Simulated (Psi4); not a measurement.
# C6H10O2 (SMILES CCC(=O)CC(C)=O): levels of theory compared

Wanted: a comparison of 3 runs (BLYP/def2-SVP, TPSS/def2-SVP, revPBE/def2-SVP) of C6H10O2. 

Program for the calculation: Psi4 1.11.

## 1. The molecule

The species is C6H10O2 (18 atoms), meant as a singlet with charge 0. SMILES: `CCC(=O)CC(C)=O`. Geometry: relaxed at PBE0-D4/def2-TZVP. This is one conformer, not always the lowest.

Some bond lengths: C1–C2 1.513 Å, C2–C3 1.503 Å, C3–O4 1.205 Å, C3–C5 1.523 Å, C5–C6 1.523 Å, C6–C7 1.498 Å, C6–O8 1.205 Å, C1–H9 1.091 Å, C1–H10 1.091 Å, C1–H11 1.091 Å, C2–H12 1.097 Å, C2–H13 1.098 Å, C5–H14 1.090 Å, C5–H15 1.090 Å, C7–H16 1.094 Å, C7–H17 1.094 Å. Some angles: C1–C2–C3 114.0°, C2–C3–O4 123.5°, C2–C3–C5 115.7°, O4–C3–C5 120.8°, C3–C5–C6 107.0°, C5–C6–C7 115.9°, C5–C6–O8 120.7°, C7–C6–O8 123.4°, C1–C2–H12 112.3°, C1–C2–H13 111.6°.

## 2. Energy and forces at BLYP/def2-SVP (run 1)

Input file c6h10o2.in:

```
memory 2200 mb

molecule mol {
  0 1
  C      2.715660    -0.198110     0.597820
  C      1.608490     0.373780    -0.259560
  C      0.301860     0.542600     0.463330
  O      0.163550     0.337450     1.642900
  C     -0.885390     0.940330    -0.403210
  C     -1.571760    -0.347670    -0.837730
  C     -2.616660    -0.878480     0.095220
  O     -1.244000    -0.907030    -1.853290
  H      2.450350    -1.190540     0.965690
  H      2.900480     0.431730     1.469070
  H      3.641890    -0.280230     0.026730
  H      1.407390    -0.241900    -1.145380
  H      1.877820     1.359300    -0.661480
  H     -0.557630     1.471190    -1.296740
  H     -1.555770     1.554800     0.198170
  H     -3.479510    -0.205330     0.090770
  H     -2.228490    -0.886440     1.117640
  H     -2.928300    -1.875470    -0.209950
  symmetry c1
  no_reorient
  no_com
}

set basis def2-SVP
set puream true
set e_convergence 1e-09
set d_convergence 1e-08
set scf_type direct
set dft_radial_points 99
set dft_spherical_points 590

e_tot = gradient('blyp')
print_variables()
```

Command:

```
$ psi4 -i c6h10o2.in -o c6h10o2.out -n 1
```

c6h10o2.out:

```text
[...]
  Running in c1 symmetry.
[...]
  Nuclear repulsion =  373.195529130977832
[...]
  Multiplicity = 1
[...]
  Nalpha       = 31
  Nbeta        = 31
[...]
    Number of basis functions: 162
[...]
   @DF-RKS iter   1:  -383.83208015164081    1.18755e-01   7.83335e-03 DIIS/ADIIS
[...]
   @RKS iter  20:  -384.66643892149932   -3.80851e-12   3.00827e-09 DIIS
[...]
  @RKS Final Energy:  -384.66643892149932
   => Energetics <=
    Nuclear Repulsion Energy =            373.1955291309778318
    One-Electron Energy =               -1261.6104166347072351
    Two-Electron Energy =                 557.0460692105687031
    DFT Exchange-Correlation Energy =     -53.2976206283385565
    Empirical Dispersion Energy =           0.0000000000000000
    VV10 Nonlocal Energy =                  0.0000000000000000
    Total Energy =                       -384.6664389214993207
[...]
  -Total Gradient:
     Atom            X                  Y                   Z
    ------   -----------------  -----------------  -----------------
       1       -0.001132147492    -0.000177471547     0.001425627944
       2       -0.002810082416     0.001232219312     0.000018012081
       3       -0.001251613114    -0.006761950848     0.016402876357
       4        0.003260894542     0.006538554081    -0.032858206754
       5        0.001038201937    -0.003305036897     0.000496435244
       6        0.006514597051    -0.008413862010    -0.010912861530
       7        0.001468623629     0.000841285419    -0.002251816664
       8       -0.009188334342     0.015976076984     0.027407825435
       9        0.002096532299     0.009918367521    -0.004110480818
      10       -0.002142092535    -0.005840334948    -0.008918288722
      11       -0.009604524992     0.001160565167     0.004987447532
      12        0.001602585747     0.005216601260     0.008834878560
[...]
```

Run time: 1.9 min. Hardware: 1 thread of AMD EPYC 9B14 (Zen 4), shared host; peak memory 1.5 GiB.

## 3. Energy and gradient at TPSS/def2-SVP (run 2)

Input file c6h10o2.py:

```python
import psi4

psi4.set_memory('2200 MB')
psi4.set_num_threads(1)
psi4.set_output_file('run.log', False)

m = psi4.geometry("""
0 1
C      2.715660    -0.198110     0.597820
C      1.608490     0.373780    -0.259560
C      0.301860     0.542600     0.463330
O      0.163550     0.337450     1.642900
C     -0.885390     0.940330    -0.403210
C     -1.571760    -0.347670    -0.837730
C     -2.616660    -0.878480     0.095220
O     -1.244000    -0.907030    -1.853290
H      2.450350    -1.190540     0.965690
H      2.900480     0.431730     1.469070
H      3.641890    -0.280230     0.026730
H      1.407390    -0.241900    -1.145380
H      1.877820     1.359300    -0.661480
H     -0.557630     1.471190    -1.296740
H     -1.555770     1.554800     0.198170
H     -3.479510    -0.205330     0.090770
H     -2.228490    -0.886440     1.117640
H     -2.928300    -1.875470    -0.209950
units angstrom
symmetry c1
no_reorient
no_com
""")

options = {'reference': 'rks', 'puream': True, 'e_convergence': 1e-09, 'd_convergence': 1e-08, 'scf_type': 'direct', 'dft_radial_points': 99, 'dft_spherical_points': 590}
psi4.set_options(options)

result, w = psi4.gradient("tpss/def2-SVP", return_wfn=True)
print('gradient / Eh bohr^-1')
print(result.np.round(6))
print(f'energy = {w.energy():.10f} Eh')
for k, v in sorted(psi4.core.scalar_variables().items()):
    print(f'{k:45s} {v:18.10f}')
```

Command:

```
$ python c6h10o2.py
```

run.log:

```text
[...]
  Running in c1 symmetry.
[...]
  Nuclear repulsion =  373.195529130977832
[...]
  Multiplicity = 1
[...]
  Nalpha       = 31
  Nbeta        = 31
[...]
    Number of basis functions: 162
[...]
   @DF-RKS iter   1:  -384.21755178808553   -6.78645e-02   7.05515e-03 DIIS/ADIIS
[...]
   @RKS iter  19:  -384.88745082520182   -4.54747e-13   2.67592e-09 DIIS
[...]
  @RKS Final Energy:  -384.88745082520182
   => Energetics <=
    Nuclear Repulsion Energy =            373.1955291309778318
    One-Electron Energy =               -1261.5587563895053336
    Two-Electron Energy =                 557.0121338709059273
    DFT Exchange-Correlation Energy =     -53.5363574375801718
    Empirical Dispersion Energy =           0.0000000000000000
    VV10 Nonlocal Energy =                  0.0000000000000000
    Total Energy =                       -384.8874508252018245
[...]
  -Total Gradient:
     Atom            X                  Y                   Z
    ------   -----------------  -----------------  -----------------
       1       -0.000771656130     0.000084869153     0.000415606953
       2       -0.002278392212     0.000662070806     0.000778517904
       3       -0.001070889156    -0.005405496043     0.015229539185
       4        0.002642790363     0.005424884663    -0.027109868963
       5        0.000732309388    -0.002412161515     0.000389017994
       6        0.005400063123    -0.007770196100    -0.010802190091
       7        0.001629182568     0.000516425899    -0.002197870075
       8       -0.007683952154     0.012994256969     0.022614914642
       9        0.001867379869     0.007322752335    -0.002764069505
      10       -0.001294662371    -0.004645318833    -0.006420963721
      11       -0.006864397764     0.000711819296     0.003908971536
      12        0.001224627647     0.004048213358     0.006263790220
[...]
```

Standard output:

```text
gradient / Eh bohr^-1
[[-7.7200e-04  8.5000e-05  4.1600e-04]
 [-2.2780e-03  6.6200e-04  7.7900e-04]
 [-1.0710e-03 -5.4050e-03  1.5230e-02]
 [ 2.6430e-03  5.4250e-03 -2.7110e-02]
 [ 7.3200e-04 -2.4120e-03  3.8900e-04]
 [ 5.4000e-03 -7.7700e-03 -1.0802e-02]
 [ 1.6290e-03  5.1600e-04 -2.1980e-03]
 [-7.6840e-03  1.2994e-02  2.2615e-02]
 [ 1.8670e-03  7.3230e-03 -2.7640e-03]
 [-1.2950e-03 -4.6450e-03 -6.4210e-03]
 [-6.8640e-03  7.1200e-04  3.9090e-03]
 [ 1.2250e-03  4.0480e-03  6.2640e-03]
 [-2.1320e-03 -6.5260e-03  3.0590e-03]
 [-1.8450e-03 -3.6110e-03  6.0950e-03]
 [ 4.2820e-03 -4.4430e-03 -4.1430e-03]
 [ 6.3300e-03 -4.3810e-03 -3.0500e-04]
 [-2.4380e-03  1.2100e-04 -7.3000e-03]
 [ 2.2960e-03  7.3050e-03  2.2890e-03]]
energy = -384.8874508252 Eh
CURRENT ENERGY                                   -384.8874508252
CURRENT REFERENCE ENERGY                         -384.8874508252
DD SOLVATION ENERGY                                 0.0000000000
DFT FUNCTIONAL TOTAL ENERGY                      -384.8874508252
DFT TOTAL ENERGY                                 -384.8874508252
DFT VV10 ENERGY                                     0.0000000000
DFT XC ENERGY                                     -53.5363574376
GRID ELECTRONS ALPHA                               30.9999984724
GRID ELECTRONS BETA                                30.9999984724
GRID ELECTRONS TOTAL                               61.9999969448
NUCLEAR REPULSION ENERGY                          373.1955291310
ONE-ELECTRON ENERGY                             -1261.5587563895
PCM POLARIZATION ENERGY                             0.0000000000
PE ENERGY                                           0.0000000000
SCF ITERATION ENERGY                             -384.8874508252
SCF ITERATIONS                                     19.0000000000
SCF TOTAL ENERGY                                 -384.8874508252
TWO-ELECTRON ENERGY                               557.0121338709
XC GRID RADIAL POINTS                              99.0000000000
XC GRID SPHERICAL POINTS                          590.0000000000
XC GRID TOTAL POINTS                           973260.0000000000
```

Run time: 4.2 min. Hardware: 1 thread of AMD EPYC 9B14 (Zen 4), shared host; peak memory 1.7 GiB.

## 4. A single-point energy at revPBE/def2-SVP (run 3)

Input file c6h10o2.xyz:

```xyz
18
C6H10O2
C      2.715660    -0.198110     0.597820
C      1.608490     0.373780    -0.259560
C      0.301860     0.542600     0.463330
O      0.163550     0.337450     1.642900
C     -0.885390     0.940330    -0.403210
C     -1.571760    -0.347670    -0.837730
C     -2.616660    -0.878480     0.095220
O     -1.244000    -0.907030    -1.853290
H      2.450350    -1.190540     0.965690
H      2.900480     0.431730     1.469070
H      3.641890    -0.280230     0.026730
H      1.407390    -0.241900    -1.145380
H      1.877820     1.359300    -0.661480
H     -0.557630     1.471190    -1.296740
H     -1.555770     1.554800     0.198170
H     -3.479510    -0.205330     0.090770
H     -2.228490    -0.886440     1.117640
H     -2.928300    -1.875470    -0.209950
```

Input file c6h10o2.py:

```python
import psi4

psi4.set_memory('2200 MB')
psi4.set_num_threads(1)
psi4.set_output_file('c6h10o2.out', False)

with open('c6h10o2.xyz') as f:
    atoms = ''.join(f.readlines()[2:])
molecule = psi4.geometry('0 1\n' + atoms + 'symmetry c1\nno_reorient\nno_com')

options = {'basis': 'def2-SVP', 'reference': 'rks', 'puream': True, 'e_convergence': 1e-09, 'd_convergence': 1e-08, 'scf_type': 'direct', 'dft_radial_points': 99, 'dft_spherical_points': 590}
psi4.set_options(options)

energy_value, wavefunction = psi4.energy("revpbe", molecule=molecule, return_wfn=True)
psi4.oeprop(wavefunction, "WIBERG_LOWDIN_INDICES", "QUADRUPOLE", "DIPOLE", title="REVPBE")
print('E =', round(energy_value, 9))
```

Command:

```
$ python c6h10o2.py
```

c6h10o2.out:

```text
[...]
  Running in c1 symmetry.
[...]
  Nuclear repulsion =  373.195529130977832
[...]
  Multiplicity = 1
[...]
  Nalpha       = 31
  Nbeta        = 31
[...]
    Number of basis functions: 162
[...]
   @DF-RKS iter   1:  -384.00337415060642    2.24369e-02   7.21431e-03 DIIS/ADIIS
[...]
   @RKS iter  20:  -384.71180520914612   -3.69482e-12   2.88475e-09 DIIS
[...]
  @RKS Final Energy:  -384.71180520914612
   => Energetics <=
    Nuclear Repulsion Energy =            373.1955291309778318
    One-Electron Energy =               -1261.5529729980883076
    Two-Electron Energy =                 556.9722344981530568
    DFT Exchange-Correlation Energy =     -53.3265958401886380
    Empirical Dispersion Energy =           0.0000000000000000
    VV10 Nonlocal Energy =                  0.0000000000000000
    Total Energy =                       -384.7118052091461209
[...]
 Multipole Moments:
 ------------------------------------------------------------------------------------
     Multipole            Electronic (a.u.)      Nuclear  (a.u.)        Total (a.u.)
 ------------------------------------------------------------------------------------
 L = 1.  Multiply by 2.5417464519 to convert [e a0] to [Debye]
 Dipole X            :         18.4286061          -18.5234167           -0.0948106
 Dipole Y            :          3.9755699           -3.4484289            0.5271409
 Dipole Z            :          5.9644898           -6.0346136           -0.0701238
 Magnitude           :                                                    0.5401703
 L = 2.  Multiply by 1.3450342976 to convert [e a0^2] to [Debye ang]
 Quadrupole XX       :       -728.4823020          696.6704781          -31.8118239
 Quadrupole XY       :        -98.1540940           97.7572914           -0.3968026
[...]
```

The script printed:

```text
E = -384.711805209
```

It took 97 s on 1 thread of AMD EPYC 9B14 (Zen 4), shared host; peak memory 1.5 GiB.

## 5. All runs side by side

```csv
run,level,task,energy (Eh),dipole moment (D),HOMO energy (eV),LUMO energy (eV),wall time
1,BLYP/def2-SVP,gradient,-384.666439,1.38,-5.47,-1.94,1.9 min
2,TPSS/def2-SVP,gradient,-384.887451,1.41,-5.70,-1.98,4.2 min
3,revPBE/def2-SVP,energy,-384.711805,1.37,-5.55,-2.02,97 s
```

## 6. Summary of results

| quantity | value |
| --- | --- |
| run 3: total energy | -384.71181 Eh |
| run 3: dipole moment | 1.37 D |
| run 3: HOMO energy | -5.55 eV |
| run 3: LUMO energy | -2.02 eV |
| run 3: HOMO–LUMO gap | 3.52 eV |

The dipole moment (its size) runs from 1.37 D (revPBE/def2-SVP) to 1.41 D (TPSS/def2-SVP). The HOMO–LUMO gap runs from 3.52 eV (revPBE/def2-SVP) to 3.72 eV (TPSS/def2-SVP). Totals of different functionals can't be ranked against each other. All runs together took 7.8 min, the longest 4.2 min.
